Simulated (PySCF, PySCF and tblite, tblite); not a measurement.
# C6H10ClF: a path driven as ring inversion, and NMR exchange

How fast is ring inversion in C6H10ClF (`F[C@H]1CCCC[C@H]1Cl`), and when do the exchanging lines merge?

Computed with tblite 0.8.0 (tight binding) and PySCF 2.14.0 (DFT, with response routines of our own); each step states its level. Atoms count from 0 throughout.

## Step 1: The starting structure

18 atoms, charge 0, multiplicity 1; geometry from: force field or distance geometry start.

Bonds of the start (Å): C1–C2 1.54, C1–C6 1.53, C1–H8 1.08, C2–C3 1.52, C2–H10 1.09, C2–H9 1.09, C3–C4 1.54, C3–H11 1.09, C3–H12 1.10, C4–C5 1.54, C4–H13 1.10, C4–H14 1.09, C5–C6 1.54, C5–H15 1.08, C5–H16 1.09, C6–Cl7 1.81, C6–H17 1.09, F0–C1 1.36.

## Step 2: GFN2-xTB relaxation, start minimum

Job settings and geometry (Å):

```
{"job": {"xc": "GFN2-xTB", "basis": "xTB", "kind": "relax"}, "charge": 0, "multiplicity": 1}
F      0.829000     2.562000     0.360000
C      0.358500     1.403600    -0.179600
C      1.444800     0.321800    -0.016000
C      0.948700    -1.012500    -0.558300
C     -0.379900    -1.441500     0.084900
C     -1.449600    -0.348700    -0.053900
C     -0.969400     1.012800     0.471200
Cl    -0.841700     0.967900     2.271400
H      0.203200     1.583900    -1.236500
H      1.728700     0.231400     1.036200
H      2.336300     0.633200    -0.559000
H      0.825600    -0.959900    -1.636800
H      1.701900    -1.786900    -0.348400
H     -0.732400    -2.357100    -0.408400
H     -0.223900    -1.676800     1.136200
H     -1.710900    -0.240100    -1.099300
H     -2.358400    -0.660100     0.467800
H     -1.719200     1.773200     0.256900
```

Command:

```sh
$ OMP_NUM_THREADS=1 python ens_run.py task.json out
```

This one command runs the whole study; its stages follow in the order run.

Standard output:

```text
step      E/eV     max force
  0    -741.60734    1.176
  1    -741.63544    0.248
  2    -741.64129    0.187
  3    -741.64641    0.166
  4    -741.65018    0.150
  5    -741.65378    0.159
  6    -741.65640    0.157
  7    -741.65894    0.163
  8    -741.66169    0.122
  9    -741.66447    0.122
 10    -741.66686    0.124
 11    -741.66905    0.135
 12    -741.67145    0.136
 13    -741.67384    0.115
 14    -741.67537    0.085
 15    -741.67599    0.049
 16    -741.67628    0.044
 17    -741.67653    0.039
 18    -741.67676    0.038
 19    -741.67693    0.041
 20    -741.67706    0.040
 21    -741.67720    0.031
 22    -741.67735    0.030
 23    -741.67749    0.024
 24    -741.67760    0.021
 25    -741.67767    0.016
 26    -741.67773    0.014
 27    -741.67776    0.010
 28    -741.67778    0.008
 29    -741.67779    0.006
 30    -741.67779    0.005
 31    -741.67780    0.004
 32    -741.67780    0.003
```

The energy fell by 0.070 eV, and the atoms moved 0.07 Å (root mean square).

## Step 3: Relaxed scan, ring torsion 1 driven

Job settings and geometry (Å):

```
{"job": {"xc": "GFN2-xTB", "basis": "xTB", "coordinate": [["t", [1, 2, 3, 4], 1.0]], "kind": "drive"}, "charge": 0, "multiplicity": 1}
F      0.798049     2.590756     0.297584
C      0.361994     1.377292    -0.191770
C      1.429579     0.311293     0.008253
C      0.937394    -1.013651    -0.567015
C     -0.372354    -1.429239     0.097247
C     -1.437561    -0.349189    -0.079066
C     -0.957826     0.989058     0.469379
Cl    -0.750531     0.881486     2.245990
H      0.176837     1.542186    -1.263557
H      1.627436     0.209274     1.076277
H      2.350641     0.631256    -0.481110
H      0.785557    -0.909249    -1.644283
H      1.694051    -1.782895    -0.408536
H     -0.729618    -2.365204    -0.334379
H     -0.202916    -1.590796     1.162605
H     -1.663088    -0.220282    -1.140776
H     -2.356462    -0.641770     0.430440
H     -1.699940     1.775991     0.311059
```

Standard output:

```text
point  coordinate     E/eV
  0    -44.400     -741.62053
  1    -30.300     -741.49107
  2    -15.700     -741.34445
  3     -0.600     -741.23422
  4     15.200     -741.40339
  5     29.000     -741.46812
  6     42.700     -741.43429
  7     58.000     -741.37563
```

The highest point is number 3, 8.9 kcal/mol above the first.

## Step 4: Relaxed scan, ring torsion 4 driven

Job settings and geometry (Å):

```
{"job": {"xc": "GFN2-xTB", "basis": "xTB", "coordinate": [["t", [4, 5, 6, 1], 1.0]], "kind": "drive"}, "charge": 0, "multiplicity": 1}
F      1.087293     2.134848     0.951014
C      0.372127     1.449775    -0.007203
C      1.246368     0.356221    -0.626702
C      1.037518    -0.982327     0.070863
C     -0.404464    -1.470398    -0.111252
C     -1.398757    -0.304437    -0.207588
C     -0.933115     0.902519     0.593083
Cl    -0.725542     0.448989     2.313900
H      0.117853     2.205243    -0.764918
H      2.287379     0.671058    -0.543264
H      1.004370     0.263551    -1.686586
H      1.732183    -1.720116    -0.332159
H      1.260581    -0.862002     1.130736
H     -0.484546    -2.070584    -1.018897
H     -0.671666    -2.108093     0.731107
H     -1.506728     0.017447    -1.246251
H     -2.379787    -0.621817     0.146336
H     -1.693755     1.687252     0.602212
```

Standard output:

```text
point  coordinate     E/eV
  0     51.700     -741.35617
  1     37.100     -741.44339
  2     24.500     -741.46662
  3     11.400     -741.43630
  4     -2.300     -741.40347
  5    -15.800     -741.41332
  6    -28.900     -741.41875
  7    -41.800     -741.38846
  8    -55.600     -741.34044
```

The highest point is number 8, 0.4 kcal/mol above the first.

## Step 5: Relaxed scan, ring torsion 1 driven

Job settings and geometry (Å):

```
{"job": {"xc": "GFN2-xTB", "basis": "xTB", "coordinate": [["t", [1, 2, 3, 4], 1.0]], "kind": "drive"}, "charge": 0, "multiplicity": 1}
F      0.827435     1.854151     1.386434
C      0.623645     1.338544     0.122296
C      1.448235     0.048287    -0.002771
C      0.703114    -1.027206    -0.785536
C     -0.594164    -1.427898    -0.072148
C     -1.254747    -0.230504     0.630125
C     -0.867103     1.054422    -0.083430
Cl    -1.837558     2.434855     0.511564
H      0.961129     2.119854    -0.569494
H      1.646283    -0.314184     1.007746
H      2.407915     0.265845    -0.472116
H      0.484228    -0.654360    -1.787955
H      1.344866    -1.901908    -0.898206
H     -1.282128    -1.856028    -0.802329
H     -0.383109    -2.198403     0.670060
H     -2.338732    -0.343699     0.634958
H     -0.922664    -0.158817     1.667081
H     -1.080008     0.984861    -1.152151
```

Standard output:

```text
point  coordinate     E/eV
  0    -49.400     -741.39583
  1    -36.100     -741.32673
  2    -22.500     -741.26177
  3     -8.700     -741.23801
  4      5.300     -741.28221
  5     19.100     -741.40129
  6     32.400     -741.52378
  7     45.300     -741.62506
  8     57.800     -741.66183
```

The highest point is number 3, 3.6 kcal/mol above the first.

## Step 6: Nudged elastic band, leg 1

Job settings and geometry (Å):

```
{"job": {"xc": "GFN2-xTB", "basis": "xTB", "kind": "neb"}, "charge": 0, "multiplicity": 1}
F      0.798049     2.590756     0.297584
C      0.361994     1.377292    -0.191770
C      1.429579     0.311293     0.008253
C      0.937394    -1.013651    -0.567015
C     -0.372354    -1.429239     0.097247
C     -1.437561    -0.349189    -0.079066
C     -0.957826     0.989058     0.469379
Cl    -0.750531     0.881486     2.245990
H      0.176837     1.542186    -1.263557
H      1.627436     0.209274     1.076277
H      2.350641     0.631256    -0.481110
H      0.785557    -0.909249    -1.644283
H      1.694051    -1.782895    -0.408536
H     -0.729618    -2.365204    -0.334379
H     -0.202916    -1.590796     1.162605
H     -1.663088    -0.220282    -1.140776
H     -2.356462    -0.641770     0.430440
H     -1.699940     1.775991     0.311059
```

Standard output:

```text
image   E - E0 / eV
  0       0.0000
  1       0.1398
  2       0.3772
  3       0.4681
  4       0.4027
  5       0.2883
  6       0.2082
```

The highest point is number 3, 10.8 kcal/mol above the first.

## Step 7: Saddle search, leg 1

Job settings and geometry (Å):

```
{"job": {"xc": "GFN2-xTB", "basis": "xTB", "kind": "saddle"}, "charge": 0, "multiplicity": 1}
F      0.852563     2.502651     0.595599
C      0.304722     1.451526    -0.113721
C      1.385387     0.395603    -0.371340
C      1.009339    -1.084544    -0.145129
C     -0.485521    -1.451760    -0.045602
C     -1.440952    -0.269975    -0.189793
C     -0.929371     0.922707     0.601968
Cl    -0.539506     0.456925     2.283663
H     -0.034551     1.898901    -1.059474
H      2.218516     0.639451     0.289491
H      1.742673     0.526939    -1.393390
H      1.456496    -1.656823    -0.958854
H      1.493640    -1.416554     0.772720
H     -0.735860    -2.198921    -0.799520
H     -0.664752    -1.905382     0.929703
H     -1.522980     0.033786    -1.236460
H     -2.433369    -0.560853     0.156351
H     -1.676475     1.716324     0.683789
```

Standard output:

```text
step      E/eV     max force
  0    -741.20970   0.0272
  1    -741.21168   0.0818
  2    -741.20971   0.0190
  3    -741.21138   0.0402
  4    -741.21003   0.0140
  5    -741.21107   0.0139
  6    -741.21314   0.0148
  7    -741.21494   0.0212
  8    -741.21648   0.0204
  9    -741.21820   0.0321
 10    -741.21954   0.0334
 11    -741.22069   0.0175
 12    -741.22144   0.0538
 13    -741.22119   0.0061
 14    -741.22169   0.0170
 15    -741.22204   0.0204
 16    -741.22226   0.0110
 17    -741.22228   0.0037
lowest wavenumbers (cm-1): -214.0 48.6 123.8 176.5 290.4 342.2
```

Point group C1; 1 imaginary mode, 214i cm⁻¹, carried by C3, H12, H11, C4. Steps downhill from it reached both ends.

## Step 8: Nudged elastic band, leg 3

Job settings and geometry (Å):

```
{"job": {"xc": "GFN2-xTB", "basis": "xTB", "kind": "neb"}, "charge": 0, "multiplicity": 1}
F      0.915629     2.530028    -0.139156
C      0.416432     1.265069    -0.352719
C      1.391361     0.210604     0.147827
C      0.944034    -1.171584    -0.345654
C     -0.577330    -1.239267    -0.534098
C     -1.289587    -0.381003     0.508552
C     -0.944518     1.102300     0.335023
Cl    -0.898284     1.889259     1.946348
H      0.289209     1.187127    -1.441192
H      1.406926     0.252112     1.237804
H      2.394359     0.445209    -0.209150
H      1.431212    -1.404361    -1.293564
H      1.259803    -1.923583     0.377989
H     -0.852255    -0.896376    -1.533186
H     -0.912962    -2.272679    -0.441423
H     -2.369544    -0.514315     0.440717
H     -0.978167    -0.708046     1.501492
H     -1.712437     1.638000    -0.227478
```

Standard output:

```text
image   E - E0 / eV
  0       0.0000
  1       0.0191
  2       0.0563
  3       0.0801
  4       0.0581
  5       0.0129
  6      -0.0088
```

The highest point is number 3, 1.8 kcal/mol above the first.

## Step 9: Saddle search, leg 3

Job settings and geometry (Å):

```
{"job": {"xc": "GFN2-xTB", "basis": "xTB", "kind": "saddle"}, "charge": 0, "multiplicity": 1}
F      1.043124     2.392451     0.569629
C      0.553858     1.331895    -0.158541
C      1.403893     0.104179     0.150996
C      0.877159    -1.122327    -0.587169
C     -0.628812    -1.342790    -0.348988
C     -1.205663    -0.327181     0.635461
C     -0.946924     1.087445     0.132251
Cl    -1.579762     2.259173     1.329644
H      0.677387     1.623372    -1.210409
H      1.401881    -0.059596     1.228933
H      2.433118     0.308949    -0.150115
H      1.064363    -0.994701    -1.654406
H      1.446022    -1.992703    -0.259384
H     -1.166178    -1.256495    -1.295175
H     -0.808899    -2.346694     0.036034
H     -2.281272    -0.476342     0.737871
H     -0.760738    -0.456153     1.622726
H     -1.522556     1.267518    -0.779358
```

Standard output:

```text
step      E/eV     max force
  0    -741.34072   0.0225
  1    -741.34079   0.0164
  2    -741.34081   0.0010
lowest wavenumbers (cm-1): -60.1 140.0 208.2 222.8 291.7 385.6
```

Point group C1; 1 imaginary mode, 60i cm⁻¹, carried by F0, Cl7, C3, C4. Steps downhill from it reached both ends.

## Step 10: Nudged elastic band, leg 4

Job settings and geometry (Å):

```
{"job": {"xc": "GFN2-xTB", "basis": "xTB", "kind": "neb"}, "charge": 0, "multiplicity": 1}
F      0.827435     1.854151     1.386434
C      0.623645     1.338544     0.122296
C      1.448235     0.048287    -0.002771
C      0.703114    -1.027206    -0.785536
C     -0.594164    -1.427898    -0.072148
C     -1.254747    -0.230504     0.630125
C     -0.867103     1.054422    -0.083430
Cl    -1.837558     2.434855     0.511564
H      0.961129     2.119854    -0.569494
H      1.646283    -0.314184     1.007746
H      2.407915     0.265845    -0.472116
H      0.484228    -0.654360    -1.787955
H      1.344866    -1.901908    -0.898206
H     -1.282128    -1.856028    -0.802329
H     -0.383109    -2.198403     0.670060
H     -2.338732    -0.343699     0.634958
H     -0.922664    -0.158817     1.667081
H     -1.080008     0.984861    -1.152151
```

Standard output:

```text
image   E - E0 / eV
  0       0.0000
  1       0.0793
  2       0.1858
  3       0.1440
  4      -0.0098
  5      -0.1747
  6      -0.2337
```

The highest point is number 2, 4.3 kcal/mol above the first.

## Step 11: Saddle search, leg 4

Job settings and geometry (Å):

```
{"job": {"xc": "GFN2-xTB", "basis": "xTB", "kind": "saddle"}, "charge": 0, "multiplicity": 1}
F      0.751534     1.494374     1.597939
C      0.600246     1.330812     0.232026
C      1.485096     0.160978    -0.221623
C      0.786268    -1.162540    -0.598405
C     -0.668029    -1.385257    -0.128622
C     -1.286255    -0.206388     0.620349
C     -0.870829     1.082028    -0.063924
Cl    -1.846525     2.464239     0.520727
H      0.938893     2.277595    -0.204429
H      2.192492    -0.016032     0.590057
H      2.066579     0.491920    -1.083147
H      0.806276    -1.250995    -1.684656
H      1.400618    -1.975700    -0.210213
H     -1.288691    -1.586340    -1.004862
H     -0.717511    -2.268991     0.506334
H     -2.371999    -0.304094     0.617963
H     -0.949019    -0.175975     1.657836
H     -1.029144     1.030367    -1.143350
```

Standard output:

```text
step      E/eV     max force
  0    -741.24387   0.0484
  1    -741.24024   0.0888
  2    -741.24228   0.0308
  3    -741.24059   0.0414
  4    -741.24021   0.0530
  5    -741.24045   0.0084
  6    -741.24045   0.0000
lowest wavenumbers (cm-1): -203.8 58.2 154.9 218.9 283.5 304.7
```

Point group C1; 1 imaginary mode, 204i cm⁻¹, carried by C3, H12, H11, C2. Steps downhill from it reached both ends.

## Step 12: Shieldings, start: PBE0/pcSseg-1

Job settings and geometry (Å):

```
{"job": {"kind": "nmr", "xc": "PBE0", "basis": "pcSseg-1", "pop": false}, "charge": 0, "multiplicity": 1}
F      0.798049     2.590756     0.297584
C      0.361994     1.377292    -0.191770
C      1.429579     0.311293     0.008253
C      0.937394    -1.013651    -0.567015
C     -0.372354    -1.429239     0.097247
C     -1.437561    -0.349189    -0.079066
C     -0.957826     0.989058     0.469379
Cl    -0.750531     0.881486     2.245990
H      0.176837     1.542186    -1.263557
H      1.627436     0.209274     1.076277
H      2.350641     0.631256    -0.481110
H      0.785557    -0.909249    -1.644283
H      1.694051    -1.782895    -0.408536
H     -0.729618    -2.365204    -0.334379
H     -0.202916    -1.590796     1.162605
H     -1.663088    -0.220282    -1.140776
H     -2.356462    -0.641770     0.430440
H     -1.699940     1.775991     0.311059
```

Standard output:

```text
coarse grid: 15432 points
cycle   1  E = -794.0120190067  dE =  9.567e-01  |g| = 5.527e-01  |ddm| = 3.687e+00
cycle   2  E = -793.9801651136  dE =  3.185e-02  |g| = 7.355e-01  |ddm| = 1.093e+00
cycle   3  E = -794.0745057390  dE = -9.434e-02  |g| = 7.105e-02  |ddm| = 6.246e-01
cycle   4  E = -794.0752653649  dE = -7.596e-04  |g| = 3.725e-02  |ddm| = 8.114e-02
cycle   5  E = -794.0755671549  dE = -3.018e-04  |g| = 6.232e-03  |ddm| = 3.907e-02
cycle   6  E = -794.0755757721  dE = -8.617e-06  |g| = 1.633e-03  |ddm| = 9.215e-03
final grid: 144320 points
cycle   7  E = -794.1310738013  dE = -5.687e-05  |g| = 1.005e-02  |ddm| = 3.375e-02
cycle   8  E = -794.1310534599  dE =  2.034e-05  |g| = 1.391e-02  |ddm| = 2.080e-02
cycle   9  E = -794.1310979610  dE = -4.450e-05  |g| = 1.445e-03  |ddm| = 1.272e-02
cycle  10  E = -794.1310982905  dE = -3.294e-07  |g| = 3.897e-04  |ddm| = 1.607e-03
cycle  11  E = -794.1310983172  dE = -2.671e-08  |g| = 6.210e-05  |ddm| = 3.150e-04
cycle  12  E = -794.1310983180  dE = -7.865e-10  |g| = 1.635e-05  |ddm| = 8.166e-05
converged SCF energy = -794.1310983180

GIAO shielding tensors (ppm)
atom      isotropic    diamagn.    paramagn.     s11        s22        s33       span
  0 F      368.134     470.626    -102.492    334.101    369.074    401.228     67.126
  1 C       91.240     242.770    -151.531     61.460     76.215    136.044     74.584
  2 C      156.938     246.933     -89.995    144.328    154.988    171.500     27.172
  3 C      159.440     247.142     -87.701    153.750    156.110    168.461     14.710
  4 C      164.740     246.289     -81.549    158.106    163.109    173.005     14.899
  5 C      150.605     247.272     -96.667    144.775    148.079    158.962     14.187
  6 C      119.715     247.458    -127.743     91.562    118.972    148.610     57.048
  7 Cl     845.271    1146.964    -301.693    699.544    782.660   1053.610    354.066
  8 H       27.057      30.005      -2.948     23.160     28.115     29.897      6.737
  9 H       29.379      29.303       0.075     25.699     29.852     32.584      6.885
 10 H       29.892      28.927       0.965     24.811     28.047     36.818     12.007
 11 H       30.638      30.311       0.327     26.424     28.593     36.896     10.472
 12 H       29.934      28.959       0.975     24.687     27.551     37.563     12.876
 13 H       30.396      29.152       1.244     25.065     27.949     38.173     13.108
 14 H       29.747      29.536       0.211     25.408     29.700     34.132      8.725
 15 H       30.183      30.422      -0.239     26.335     27.570     36.644     10.309
 16 H       29.679      29.447       0.231     24.813     27.682     36.541     11.728
 17 H       27.201      29.880      -2.679     22.518     25.516     33.569     11.051
```

Run time: 30 s. Hardware: 1 thread of Arm Neoverse V1, shared host; peak memory 1 GiB.

In short: HOMO -8.32 eV, LUMO 0.85 eV; dipole 3.19 D.

## Step 13: Shieldings, saddle of leg 1: PBE0/pcSseg-1

Job settings and geometry (Å):

```
{"job": {"kind": "nmr", "xc": "PBE0", "basis": "pcSseg-1", "pop": false}, "charge": 0, "multiplicity": 1}
F      0.757595     2.634196     0.179893
C      0.291231     1.405400    -0.245319
C      1.435898     0.401727    -0.222193
C      1.009009    -1.079378    -0.150847
C     -0.497410    -1.428186    -0.178456
C     -1.490914    -0.263068    -0.061170
C     -0.879672     0.952421     0.611548
Cl    -0.348161     0.546234     2.269329
H     -0.080657     1.576789    -1.265321
H      2.035880     0.641965     0.657300
H      2.063868     0.574090    -1.097221
H      1.491656    -1.610695    -0.971806
H      1.422834    -1.490439     0.769646
H     -0.724000    -1.967040    -1.099359
H     -0.686340    -2.117759     0.644472
H     -1.825646     0.050883    -1.053146
H     -2.370439    -0.590225     0.494410
H     -1.604732     1.763086     0.718240
```

Standard output:

```text
coarse grid: 15432 points
cycle   1  E = -793.9978182243  dE =  9.339e-01  |g| = 5.458e-01  |ddm| = 3.712e+00
cycle   2  E = -793.9671245811  dE =  3.069e-02  |g| = 7.264e-01  |ddm| = 1.092e+00
cycle   3  E = -794.0581586260  dE = -9.103e-02  |g| = 7.053e-02  |ddm| = 6.316e-01
cycle   4  E = -794.0589120495  dE = -7.534e-04  |g| = 3.641e-02  |ddm| = 8.159e-02
cycle   5  E = -794.0592012721  dE = -2.892e-04  |g| = 6.263e-03  |ddm| = 3.985e-02
cycle   6  E = -794.0592099594  dE = -8.687e-06  |g| = 1.562e-03  |ddm| = 9.035e-03
final grid: 144320 points
cycle   7  E = -794.1149235302  dE = -5.811e-05  |g| = 1.022e-02  |ddm| = 3.767e-02
cycle   8  E = -794.1149017373  dE =  2.179e-05  |g| = 1.431e-02  |ddm| = 2.240e-02
cycle   9  E = -794.1149485444  dE = -4.681e-05  |g| = 1.388e-03  |ddm| = 1.360e-02
cycle  10  E = -794.1149488411  dE = -2.967e-07  |g| = 4.059e-04  |ddm| = 1.518e-03
cycle  11  E = -794.1149488703  dE = -2.922e-08  |g| = 5.900e-05  |ddm| = 3.353e-04
cycle  12  E = -794.1149488710  dE = -7.126e-10  |g| = 1.552e-05  |ddm| = 7.857e-05
converged SCF energy = -794.1149488710

GIAO shielding tensors (ppm)
atom      isotropic    diamagn.    paramagn.     s11        s22        s33       span
  0 F      365.936     470.920    -104.984    343.134    352.448    402.227     59.093
  1 C       91.295     242.920    -151.625     58.068     76.044    139.774     81.706
  2 C      160.069     245.298     -85.230    137.262    165.968    176.975     39.713
  3 C      170.661     243.533     -72.872    149.857    179.453    182.674     32.818
  4 C      170.648     243.990     -73.342    154.703    175.642    181.598     26.896
  5 C      153.761     247.103     -93.342    144.004    149.916    167.363     23.359
  6 C      119.931     247.904    -127.972     93.326    116.283    150.185     56.859
  7 Cl     863.811    1147.400    -283.590    747.751    766.792   1076.890    329.139
  8 H       26.926      30.074      -3.148     23.198     27.725     29.856      6.658
  9 H       29.378      29.037       0.340     26.934     27.111     34.087      7.153
 10 H       29.605      28.773       0.832     24.163     28.246     36.406     12.243
 11 H       30.044      28.890       1.153     23.443     28.812     37.875     14.432
 12 H       29.442      28.998       0.445     25.373     27.571     35.383     10.010
 13 H       30.211      29.084       1.127     24.358     28.534     37.740     13.382
 14 H       29.782      29.049       0.734     25.342     27.526     36.479     11.137
 15 H       30.125      30.441      -0.316     25.300     27.993     37.083     11.783
 16 H       29.610      29.481       0.129     25.089     27.332     36.409     11.320
 17 H       27.337      30.086      -2.749     22.777     25.386     33.847     11.070
```

Wall time 29 s (1 thread of Arm Neoverse V1, shared host); peak memory 0.89 GiB.

In short: HOMO -8.35 eV, LUMO 0.88 eV; dipole 3.00 D.

(Part 1 of 2 ends here.)
